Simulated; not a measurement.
# CH7NO2Si: vertical energies of changing the electron count from a Python script

What does it cost to change the electron count of CH7NO2Si? Aim: vertical energies of changing the electron count, for CH7NO2Si, run from a script.

All numbers are computed with an electronic-structure code through its Python package. Level of theory: MP2/def2-SVPD.

## (1) The structure

Bond lengths: N1–Si2 1.672 Å, Si2–C3 1.931 Å, C3–O4 1.474 Å, C3–O5 1.415 Å, N1–H6 0.973 Å, N1–H7 1.067 Å, Si2–H8 1.470 Å, Si2–H9 1.479 Å, C3–H10 1.146 Å, O4–H11 1.013 Å, O5–H12 0.997 Å. Angles (14 of 17 angles, heavy atoms first): N1–Si2–C3 109.4°, Si2–C3–O4 118.7°, Si2–C3–O5 116.6°, O4–C3–O5 103.9°, N1–Si2–H8 110.1°, N1–Si2–H9 106.7°, C3–Si2–H8 109.0°, C3–Si2–H9 111.3°, Si2–N1–H6 115.0°, Si2–N1–H7 106.8°, Si2–C3–H10 105.2°, O4–C3–H10 103.7°, O5–C3–H10 107.7°, C3–O4–H11 98.1°.

Input file ch7no2si.xyz:

```xyz
12

N    -1.77160   -0.72410   -0.40400
Si   -0.68660   -0.51080    0.85060
C     0.89500    0.37570    0.18690
O     1.75690   -0.33890   -0.77170
O     0.70840    1.64640   -0.40610
H    -1.44650   -1.26880   -1.14140
H    -1.93120    0.23670   -0.84090
H    -1.29160    0.31420    1.90560
H    -0.36970   -1.85710    1.37320
H     1.56750    0.51500    1.10410
H     1.05280   -0.54440   -1.47030
H     1.59350    2.10110   -0.35200
```

## (2) Script

ip.py

```python
# -*- coding: utf-8 -*-
import dft as az


def energy_of(molecule, charge=0, unpaired=0):
    calc = (
        molecule.calculation()
        .basis(gaussian="def2-SVPD")
        .correlation("mp2", electrons="valence")
        .scf(lower_state_search="standard")
    )
    if charge:
        calc = calc.charge(charge)
    if unpaired:
        calc = calc.spin("collinear", total=unpaired)
    report = calc.run(threads=1).report
    if report["published_state_doubts"]:
        print("  doubts:", report["published_state_doubts"])
    return report["free_energy_ev"]

geometry = az.Crystal.molecule_from_extxyz("ch7no2si.xyz")

parent = energy_of(geometry, 0, 0)
cation = energy_of(geometry, 1, 1)
print(f"E(N)   = {parent:.5f} eV")
print(f"E(N-1) = {cation:.5f} eV  (1 unpaired)")
print(f"vertical ionisation energy {cation - parent:.3f} eV")
anion = energy_of(geometry, -1, 1)
print(f"E(N+1) = {anion:.5f} eV  (1 unpaired)")
print(f"vertical electron affinity {parent - anion:.3f} eV" + ("" if anion < parent else " (unbound in this basis)"))
print(f"fundamental gap IP - EA = {cation + anion - 2 * parent:.3f} eV")
```

## (3) The calls as engine input

The package turns the script's settings into the engine's input (first run):

```yaml
crystal:
  periodic: [false, false, false]
  atoms:
    - { symbol: "N", position_ang: [-1.7716, -0.7241, -0.404] }
    - { symbol: Si, position_ang: [-0.6866, -0.5108, 0.8506] }
    - { symbol: C, position_ang: [0.895, 0.3757, 0.1869] }
    - { symbol: O, position_ang: [1.7569, -0.3389, -0.7717] }
    - { symbol: O, position_ang: [0.7084, 1.6464, -0.4061] }
    - { symbol: H, position_ang: [-1.4465, -1.2688, -1.1414] }
    - { symbol: H, position_ang: [-1.9312, 0.2367, -0.8409] }
    - { symbol: H, position_ang: [-1.2916, 0.3142, 1.9056] }
    - { symbol: H, position_ang: [-0.3697, -1.8571, 1.3732] }
    - { symbol: H, position_ang: [1.5675, 0.515, 1.1041] }
    - { symbol: H, position_ang: [1.0528, -0.5444, -1.4703] }
    - { symbol: H, position_ang: [1.5935, 2.1011, -0.352] }
basis:
  gaussian:
    orbitals: def2-SVPD
correlation:
  method: mp2
  electrons: valence
scf:
  lower_state_search: standard
```

## (4) The run

Command:

```
$ python ip.py
```

The log of the run:

```text
E(N)   = -14574.60980 eV
E(N-1) = -14564.18188 eV  (1 unpaired)
vertical ionisation energy 10.428 eV
E(N+1) = -14573.28835 eV  (1 unpaired)
vertical electron affinity -1.321 eV (unbound in this basis)
fundamental gap IP - EA = 11.749 eV
```

Run time: 87 s. Hardware: 1 thread of Intel Xeon Platinum 8259CL at 2.50GHz (Skylake/Cascade Lake), shared host; peak memory 0.6 GiB.

## (5) Inputs of later runs

The engine's inputs for the other runs:

Run 2, against run 1:

```diff
@@ -18,0 +19,4 @@
+magnetization:
+  spin_polarized: true
+  initial_magnetization: 1.0
+total_charge: 1.0
```

Run 3, against run 1:

```diff
@@ -18,0 +19,4 @@
+magnetization:
+  spin_polarized: true
+  initial_magnetization: 1.0
+total_charge: -1.0
```

Lines on the test bed's own set-up are left out of the output.

A comment line of the script is reworded here; the code is as run.

## (6) What each run gave

One row for each of the 3 runs:

| run | system | unpaired or total moment | energy (eV) | <S²> | iterations in all | CPU time (s) |
| --- | --- | --- | --- | --- | --- | --- |
| 1 | CH7NO2Si | not set | -14574.6098 | 0.00 | 15 | 7.8 |
| 2 | CH7NO2Si, charge +1 | 1 | -14564.1819 | 0.77 | 89 | 48 |
| 3 | CH7NO2Si, charge -1 | 1 | -14573.2884 | 0.75 | 57 | 31 |

Totals carry meaning only in balanced differences at one level of theory.

## (7) Outcome

| quantity | value |
| --- | --- |
| vertical ionisation energy | 10.428 eV |
| vertical electron affinity | -1.321 eV |
| runs compared | 3 |

In words: The ionisation energy is a difference of two total energies at the neutral geometry. The added electron isn't bound in this basis, so the negative affinity reflects the basis as much as the molecule. At this unrelaxed geometry removing an electron costs 10.43 eV and an added one is unbound in this basis (by 1.32 eV). Caveats:
- The geometry is a force-field or estimated start, not a minimum of this method, and the basis set is short of its limit. All parts are taken at fixed geometry, without zero-point energy. At an unrelaxed start these energies can be a whole eV from those at the minimum, and a small affinity can change sign.
- A negative electron affinity means that the anion is unbound here; its size hangs on the basis and tends to about zero as the basis grows, and so does its part in any gap built on it.
